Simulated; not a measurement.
# NiPt3: further runs on a relaxed guess, part 3 of 4

This session takes a relaxed cell of NiPt3 and sets out to compute bands, density of states and charges, tighten the relaxation and compute its phonons.

DFT PBE, scalar-relativistic, plane waves, PAW. The steps go on from the part before.

### Step 4. A stricter relaxation, on the response runs' mesh and smearing

The input, input.yaml:

```yaml
crystal:
  lattice:
    - [2.7455408116, 0.0, 0.0]
    - [-1.3727704058, 2.37770809, 0.0]
    - [0.0, 0.0, 9.0330362]
  atoms:
    - { symbol: Ni, position: [0.0, 0.0, 0.5], spin: 1.01 }
    - { symbol: Pt, position: [0.0, 0.0, 0.0], spin: 0.19 }
    - { symbol: Pt, position: [0.3333333333, 0.6666666667, 0.268081], spin: 0.29 }
    - { symbol: Pt, position: [0.3333333333, 0.6666666667, 0.731919], spin: 0.29 }
basis:
  ecutwfc: 420
kpoints:
  mp_grid: { grid: [18, 18, 6] }
hamiltonian:
  xc: pbe
scf:
  occupations: { method: gaussian, width: 0.2 }
output:
  forces: true
  stress: true
  eigenvalues: true
  populations: true
  write_density: true
  write_potential: true
  elf: true
  volumetric_format: npy
magnetization:
  spin_polarized: true
relax:
  adjacent_minimum: "off"
  f_tol: 0.001
  max_steps: 60
  cell: { stress_tol: 0.01 }
```

Command:

```
$ dft run input.yaml --threads 4 --pin off --max-ram 8192MiB --backend cpu --events-out ev --progress --plain --runs-dir out
```

Standard output:

```text
Warning: RAYON_NUM_THREADS=4 ignored (pool sized by the plan → 4); use --threads N
Engine: dft, aarch64-unknown-linux-gnu
Pseudopotentials: kind: paw
Pseudopotential: Ni, paw, valence charge 18, recommended cutoff 420 eV (normal), Ni.paw
Pseudopotential: Pt, paw, valence charge 18, recommended cutoff 420 eV (normal), Pt.paw
Functional definition: PBE
  parameter kappa = 0.804
  parameter beta = 0.06672455060314922
  exchange = pbe_x(kappa = kappa, mu = beta*pi^2/3)
  correlation = pbe_c(beta = beta)
Crystal: 4 atoms, lattice volume = 58.969 Å³
Basis set: ecut = 420 eV, 1165 PW (Γ), exchange–correlation on 40×40×128 points (8 copies of the dense FFT grid, shifted against one another)
Bands: 45, of which v1, the nominal top of the filled ones, is band 36 counted from 1 (35 counted from 0)
Symmetry: 12 space group operations
Space group: P-6m2 (ITA 187), of the structure as read, at distance tolerance 3.9e-5 Å
Magnetic group: BNS 187.209 (UNI 1439), of the structure as read, at distance tolerance 3.9e-5 Å
k-points: 148 of 1944 (time reversal used)
Non-local potential: Ni, projectors of the file, l = 0: 3, l = 1: 2, l = 2: 3, l = 3: 1
Non-local potential: Pt, projectors of the file, l = 0: 3, l = 1: 2, l = 2: 2, l = 3: 1
PAW form: soft (Blöchl's): semilocal exchange-correlation on the pseudo side does not see the compensation charge
PAW one-centre angular grid: Ni, 590 points (default); XC on 64 Gauss nodes
PAW one-centre angular grid: Pt, 590 points (default); XC on 64 Gauss nodes
Initial density: superposition of atomic densities (chi_scale 0.1, normalization cell)
Starting moments: Σ|m| = 1.78 μB on 4 of 4 sites
Initial wavefunctions: pseudopotential atomic-orbital guess
Functional: x = pbe(κ = 0.804, μ = 0.2195149727645171), c = pbe(β = 0.06672455060314922)
SCF iter   1: F=—  HF=-43407.803518 eV  |F-HF|=—  |Δ(HF+E_count)|=         —  Δρ=4.34e-2 (↑4.26e-2 ↓4.34e-2)  dr2=7.77e0  dr2_m=1.74e-2  M=1.537 μB ∫|m|=1.576 μB  β_m=0.30  ethr=3.10e-3  ⟨swp⟩=5.9  Hψ=43681  notcnv=0  defer=56
Mixer restart at iter 1: flushing history
preconditioner: auto → Kerker (q_TF=auto, 2.821 Å⁻¹)  [metal: Δε(μ)=0.001 eV  Ē_g=9.450 eV  σ=0.200 eV  W_gap=0.00  n_scr=26 (ndim 8)  ℏωp=30.6 eV  f_vac=0.000  D(μ)=7.45/eV (n_scr^D=96)]
spin=Collinear: Kerker preconditioning applied to the charge; magnetization (m = ρ↑ − ρ↓) channel mixes plain (no charge-response kernel on spin).
SCF iter   2: F=—  HF=-43408.352915 eV  |F-HF|=—  |Δ(HF+E_count)|=   5.49e-1  Δρ=3.31e-2 (↑3.01e-2 ↓3.31e-2)  dr2=5.37e0  dr2_m=8.59e-3  M=1.484 μB ∫|m|=1.537 μB  β_m=0.65  ethr=3.10e-3  ⟨swp⟩=2.0  Hψ=17250  notcnv=0  defer=665
SCF iter   3: F=—  HF=-43408.821246 eV  |F-HF|=—  |Δ(HF+E_count)|=   4.68e-1  Δρ=1.55e-2 (↑7.52e-3 ↓1.55e-2)  dr2=1.25e0  dr2_m=2.42e-2  M=1.303 μB ∫|m|=1.399 μB  β_m=0.82  ethr=3.10e-3  ⟨swp⟩=2.9  Hψ=22719  notcnv=0  defer=672
SCF iter   4: F=—  HF=-43408.897377 eV  |F-HF|=—  |Δ(HF+E_count)|=   7.61e-2  Δρ=5.12e-2 (↑3.55e-2 ↓5.12e-2)  dr2=3.29e0  dr2_m=3.81e-2  M=1.387 μB ∫|m|=1.471 μB  β_m=0.56  ethr=1.74e-3  ⟨swp⟩=2.3  Hψ=19759  notcnv=0  defer=680  recentre
SCF iter   5: F=—  HF=-43408.751163 eV  |F-HF|=—  |Δ(HF+E_count)|=   1.46e-1  Δρ=2.55e-3 (↑2.55e-3 ↓2.47e-3)  dr2=8.38e-2  dr2_m=1.40e-3  M=1.343 μB ∫|m|=1.431 μB  β_m=0.72  ethr=1.74e-3  ⟨swp⟩=2.0  Hψ=27049  notcnv=0  defer=634
SCF iter   6: F=—  HF=-43408.771521 eV  |F-HF|=—  |Δ(HF+E_count)|=         —  Δρ=1.10e-2 (↑4.64e-3 ↓1.10e-2)  dr2=2.88e-2  dr2_m=3.13e-2  M=1.512 μB ∫|m|=1.605 μB  β_m=0.72  ethr=1.16e-4  ⟨swp⟩=1.0  Hψ=15548  notcnv=0  defer=646
SCF iter   7: F=—  HF=-43408.773938 eV  |F-HF|=—  |Δ(HF+E_count)|=   2.42e-3  Δρ=1.23e-3 (↑1.23e-3 ↓8.97e-4)  dr2=4.14e-3  dr2_m=3.66e-4  M=1.491 μB ∫|m|=1.588 μB  β_m=0.79  ethr=4.01e-5  ⟨swp⟩=1.9  Hψ=15229  notcnv=0  defer=652
SCF iter   8: F=—  HF=-43408.774194 eV  |F-HF|=—  |Δ(HF+E_count)|=   2.56e-4  Δρ=1.18e-3 (↑1.12e-3 ↓1.18e-3)  dr2=1.50e-4  dr2_m=6.90e-4  M=1.513 μB ∫|m|=1.613 μB  β_m=0.84  ethr=5.75e-6  ⟨swp⟩=1.3  Hψ=16019  notcnv=0  defer=657
SCF iter   9: F=—  HF=-43408.774207 eV  |F-HF|=—  |Δ(HF+E_count)|=   1.27e-5  Δρ=3.50e-4 (↑3.50e-4 ↓1.41e-4)  dr2=9.66e-5  dr2_m=1.58e-5  M=1.517 μB ∫|m|=1.619 μB  β_m=0.92  ethr=2.08e-7  ⟨swp⟩=2.0  Hψ=21654  notcnv=0  defer=659
SCF iter  10: F=—  HF=-43408.774198 eV  |F-HF|=—  |Δ(HF+E_count)|=   8.76e-6  Δρ=2.82e-4 (↑1.02e-4 ↓2.82e-4)  dr2=3.17e-5  dr2_m=1.89e-5  M=1.522 μB ∫|m|=1.625 μB  β_m=0.96  ethr=1.34e-7  ⟨swp⟩=2.0  Hψ=15352  notcnv=0  defer=658
SCF iter  11: F=—  HF=-43408.774199 eV  |F-HF|=—  |Δ(HF+E_count)|=   2.89e-7  Δρ=4.22e-5 (↑9.09e-6 ↓4.22e-5)  dr2=1.10e-6  dr2_m=2.44e-7  M=1.522 μB ∫|m|=1.625 μB  β_m=0.98  ethr=4.41e-8  ⟨swp⟩=1.5  Hψ=14438  notcnv=0  defer=658
SCF iter  12: F=—  HF=-43408.774199 eV  |F-HF|=—  |Δ(HF+E_count)|=   4.12e-8  Δρ=3.02e-5 (↑1.29e-5 ↓3.02e-5)  dr2=3.13e-7  dr2_m=2.44e-7  M=1.522 μB ∫|m|=1.625 μB  β_m=0.99  ethr=1.53e-9  ⟨swp⟩=2.0  Hψ=16144  notcnv=0  defer=659
SCF iter  13: F=—  HF=-43408.774199 eV  |F-HF|=—  |Δ(HF+E_count)|=   6.94e-9  Δρ=1.25e-5 (↑5.25e-6 ↓1.25e-5)  dr2=5.56e-8  dr2_m=4.09e-8  M=1.522 μB ∫|m|=1.625 μB  β_m=1.00  ethr=4.34e-10  ⟨swp⟩=1.2  Hψ=13408  notcnv=0  defer=659
SCF iter  14: F=—  HF=-43408.774199 eV  |F-HF|=—  |Δ(HF+E_count)|=  3.42e-10  Δρ=2.66e-6 (↑9.59e-7 ↓2.66e-6)  dr2=3.02e-9  dr2_m=1.69e-9  M=1.522 μB ∫|m|=1.625 μB  β_m=1.00  ethr=7.72e-11  ⟨swp⟩=1.5  Hψ=13908  notcnv=0  defer=659
SCF iter  15: F=-43408.774199 eV  HF=-43408.774199 eV  |F-HF|=1.01e-9  |Δ(HF+E_count)|=  7.28e-11  Δρ=7.46e-7 (↑2.46e-7 ↓7.46e-7)  dr2=1.03e-9  dr2_m=3.74e-11  M=1.522 μB ∫|m|=1.625 μB  ethr=4.19e-12  ⟨swp⟩=10.8  Hψ=75192  notcnv=0
SCF 1 converged in 15 iterations: F = -43408.774199 eV  dr2 = 1.03e-9
relax step   1: F+E_penalty+E_count = -43408.77419863 eV  Δ(F+E_penalty+E_count) = +0.000e0 eV  max|allowed force component| = 1.867e-2 eV/Å  Δτ_max = 0.0000 Å  P = +0.170 GPa  Ω = 58.969 Å³  (15 SCF iters, dr2 threshold 1.00e-7 eV, accepted)
[... 17 lines left out ...]
relax step   2: F+E_penalty+E_count = -43408.77421541 eV  Δ(F+E_penalty+E_count) = -1.678e-5 eV  max|allowed force component| = 1.011e-3 eV/Å  Δτ_max = 0.0018 Å  P = -0.089 GPa  Ω = 59.033 Å³  energy of the carried Pulay correction = -2.853e-5 eV  (10 SCF iters, dr2 threshold 7.56e-8 eV, accepted)
[... 14 lines left out ...]
relax step   3: F+E_penalty+E_count = -43408.77423545 eV  Δ(F+E_penalty+E_count) = -2.004e-5 eV  max|allowed force component| = 6.920e-4 eV/Å  Δτ_max = 0.0000 Å  P = +0.012 GPa  Ω = 59.007 Å³  energy of the carried Pulay correction = -1.710e-5 eV  (10 SCF iters, dr2 threshold 3.13e-8 eV, accepted)
[... 13 lines left out ...]
relax step   4: F+E_penalty+E_count = -43408.77423505 eV  Δ(F+E_penalty+E_count) = +3.947e-7 eV  max|allowed force component| = 7.132e-4 eV/Å  Δτ_max = 0.0001 Å  P = +0.004 GPa  Ω = 59.010 Å³  energy of the carried Pulay correction = -1.835e-5 eV  (10 SCF iters, dr2 threshold 2.72e-9 eV, accepted)
[... 14 lines left out ...]
relax step   5: F+E_penalty+E_count = -43408.77423472 eV  Δ(F+E_penalty+E_count) = +3.295e-7 eV  max|allowed force component| = 3.227e-6 eV/Å  Δτ_max = 0.0001 Å  P = -0.000 GPa  Ω = 59.011 Å³  energy of the carried Pulay correction = -1.885e-5 eV  (10 SCF iters, dr2 threshold 3.57e-10 eV, accepted)
[... 16 lines left out ...]
relax step   6: F+E_penalty+E_count = -43408.77425419 eV  Δ(F+E_penalty+E_count) = -1.947e-5 eV  max|allowed force component| = 4.815e-6 eV/Å  Δτ_max = 0.0000 Å  P = -0.001 GPa  Ω = 59.011 Å³  stress off target by 5.79e-3 GPa  SCF on the basis re-selected at this cell (its energy is not comparable with the rows above)  (13 SCF iters)
basis re-selected at this cell: Δ(F+E_penalty+E_count) = -1.947e-5 eV, ΔP = -0.000 GPa vs the last step (what re-selecting the basis moved, of the pressure what is left beyond the Pulay correction that the steps carried, after the strain that the cell walked since its last selection, with what the two solves' SCF thresholds leave and, on support functions, any second-order correction that the steps lacked; it is no measure of the basis error at this ecutwfc). This SCF's stress stands 5.79e-3 GPa from its target on what of the cell is left free (relax.cell.stress_tol is 1.00e-2 GPa) and its largest allowed force component is 4.81e-6 eV/Å (relax.f_tol is 1.00e-3 eV/Å): within both
SCF converged after 13 iterations
Magnetization: 1.5217 μB (36.7608 up, 35.2392 down)
Absolute magnetization: 1.6256 μB (∫|ρ↑−ρ↓|, with the PAW one-centre terms)
Spin contamination: 0.0502 ħ² per cell (⟨S²⟩ above its minimum at these occupations)
Per-site moments (μB) at R_I (Å): [(0.9046374486463765, 1.0845146054784305), (0.16143625771994735, 1.13278123046115), (0.24494580593424994, 1.0845146054784305), (0.2449458059342499, 1.0845146054784311)]
Free energy (F): -43408.774254 eV
Harris-Foulkes:  -43408.774254 eV  (|F-HF|=0.00e0)
Internal energy: -43408.621403 eV  (E = F + TS)
E sigma→0 (E₀):  -43408.697828 eV
Entropy (-TS):   -0.152852 eV (-38.213 meV/atom)
Fermi energy:    21.012323 eV
--- Per-component energies (eV) ---
  E_band       = -736.288261
  E_kinetic    = 2192.330426
  E_local      = -8418.997555  (includes V_loc(G=0)·N_el)
  E_nonlocal   = 1238.211698
  E_hartree    = 3331.654938
  E_xc         = -868.977597
  E_vxc        = -1016.289195  (∫ρ·V_xc dr)
  E_paw        = -29993.976616  (= ΣΔE_a)
  E_vpaw       = -1394.854648  (= ΣTr[D̂ρ^β])
  E_aug_tail   = 0.001075  (compensation charges beyond the density's cutoff)
  E_ewald      = -10888.867771
  E_smearing   = -0.152852  (= −TS)
  E_closure    = -0.000000  (closes the sum)
  Σ components = -43408.774254   (vs F -43408.774254, Δ=0.00e0)
--- Forces (eV/Å), atoms counted from 1 ---
  atom   1  Ni     0.00000000     0.00000000     0.00000000
  atom   2  Pt    -0.00000000     0.00000000     0.00000000
  atom   3  Pt    -0.00000000    -0.00000000     0.00000481
  atom   4  Pt    -0.00000000    -0.00000000    -0.00000481
  max |Σ_I F_I| component: 2.78e-17 eV/Å
--- Stress (GPa, compression-positive) ---
        0.002112      -0.000000      -0.000000
        0.000000       0.002112      -0.000000
       -0.000000      -0.000000      -0.005792
  P = ⅓ Tr σ = -0.0005 GPa (-0.005 kbar)
--- Band table (eV; the first three rows and the last of 296) ---
  k-point 0 ↑: bands = ["-82.6111", "-77.4988", "-77.4986", "-77.2976", "-43.1475", "-42.8948", "-42.8948", "-31.7123", "-31.6730", "-31.5707", "-31.5707", "-31.5698", "-31.5698", "-31.3918", "-31.3918", "-31.3833", "11.3499", "12.8258", "13.3891", "14.9616", "16.9264", "17.0262", "17.3526", "17.3526", "17.4579", "17.4579", "17.6904", "17.6904", "18.6344", "18.7514", "18.7514", "18.9231", "18.9231", "19.9138", "19.9138", "20.1739", "20.1739", "20.5625", "20.5625", "20.7145", "26.3018", "33.4457", "33.9066", "36.3853", "36.4684"]
[... 3 lines left out ...]
--- Relaxed structure (5 steps of the walk, 5 accepted, 1 SCFs on fresh bases) ---
  F+E_penalty+E_count = -43408.77425419 eV   max|allowed force component| = 4.815e-6 eV/Å   (the final SCF, on the basis selected at the relaxed cell)
  cell:  # Å, volume = 59.0110 Å³
    - [2.7461363162694545, 6.61142977701837e-20, -1.5396404827270216e-33]
    - [-1.3730681581347273, 2.3782238121443653, 2.470295771662252e-35]
    - [-5.065533229962629e-33, -2.8307391579202926e-33, 9.03563077194907]
  atoms:
    - { symbol: Ni, position: [1.219870478588457e-33, -2.7755575615628914e-17, 0.49999999999999994] }
    - { symbol: Pt, position: [1.8302071885814777e-54, -2.7755575615628914e-17, 7.501645546415947e-22] }
    - { symbol: Pt, position: [0.33333333333333337, 0.6666666666666667, 0.2678886885004437] }
    - { symbol: Pt, position: [0.33333333333333337, 0.6666666666666667, 0.7321113114995563] }
--- Löwdin populations: 4 sites ---
  site symbol       q [e]    m [muB]
     0     Ni     17.5983     0.8804
     1     Pt     17.9004     0.1609
     2     Pt     17.9265     0.2613
     3     Pt     17.9265     0.2613
  spilling = 0.009004 (of n_electrons = 72.000000)
```

Run time: 2.8 min. Hardware: 4 threads of Arm Neoverse V1, shared host; peak memory 0.84 GiB.

Relaxation path:

```csv
step,energy from step 1 (eV/cell),largest force component (eV/Å),pressure (GPa),volume (Å³)
1,0.0000,0.0187,0.17,58.97
2,0.0000,0.0010,-0.09,59.03
3,0.0000,0.0007,0.01,59.01
4,0.0000,0.0007,0.00,59.01
5,0.0000,0.0000,0.00,59.01
6,-0.0001,0.0000,0.00,59.01
```

Step 1 is the start. Step 6 repeats the geometry before it on a plane-wave basis chosen anew for that cell, so its energy need not be comparable with the rows above.

|  | before | after | change |
| --- | --- | --- | --- |
| a (Å) | 2.746 | 2.746 | 0.0 % |
| b (Å) | 2.746 | 2.746 | 0.0 % |
| c (Å) | 9.033 | 9.036 | 0.0 % |
| volume (Å³/atom) | 14.74 | 14.75 | +0.1 % |
| shortest distance (Å) | 2.627 | 2.629 | +0.1 % |
| space group (0.01 Å) | P-6m2 | P-6m2 | same |

Forces and stress were held to the start's 12 operations: a distortion of lower symmetry was not tested.

By site:

| atom | moment in the atom's sphere (μB) | Löwdin electrons |
| --- | --- | --- |
| Ni1 | 0.90 | 17.60 |
| Pt2 | 0.16 | 17.90 |
| Pt3 | 0.24 | 17.93 |
| Pt4 | 0.24 | 17.93 |

The Löwdin counts miss 0.65 of the 72 electrons, which the atomic orbitals do not span, so they are no charges.

Density in a lattice plane of the grid's cell (edges 2.75 and 9.04 Å, at 1.000 of the third edge), which holds Ni and Pt.

Ten even steps from ' ' (0.20 e/Å³) to '@' (60.69 e/Å³):
```
..              
                
                
                
                
                
                
                
::              
@@--          --
::              
                
                
                
                
                
                
                
..              
....          ..
```
Columns run along the first of these edges and rows up along the second, over one cell in 8 and 20 even steps from the bottom left corner. Atoms in the plane (fractional): Ni at (0.00, 0.50), Pt at (0.00, 0.00).

ELF in the same plane.

Ten even steps from '0' (0.17) to '9' (0.73):
```
88511158
33210123
11100011
11122211
11235321
11134311
11122211
00011100
42001002
95100015
42001002
00011100
11122211
11134311
11235321
11122211
11100011
33210123
88511158
88622268
```
Columns run along the first of these edges and rows up along the second, over one cell in 8 and 20 even steps from the bottom left corner. Atoms in the plane (fractional): Ni at (0.00, 0.50), Pt at (0.00, 0.00).

Both are smooth fields of the valence electrons: close to the nuclei they are not physical.

Spin density (up less down) in a lattice plane of the grid's cell (edges 2.75 and 9.04 Å, at 1.000 of the third edge), which holds Ni and Pt.

Ten even steps from ' ' (-0.01 e/Å³) to '@' (3.74 e/Å³):
```
                
                
                
                
                
                
                
                
..              
@@--          --
..              
                
                
                
                
                
                
                
                
                
```
Columns run along the first of these edges and rows up along the second, over one cell in 8 and 20 even steps from the bottom left corner. Atoms in the plane (fractional): Ni at (0.00, 0.50), Pt at (0.00, 0.00).

(Part 3 of 4 ends here.)
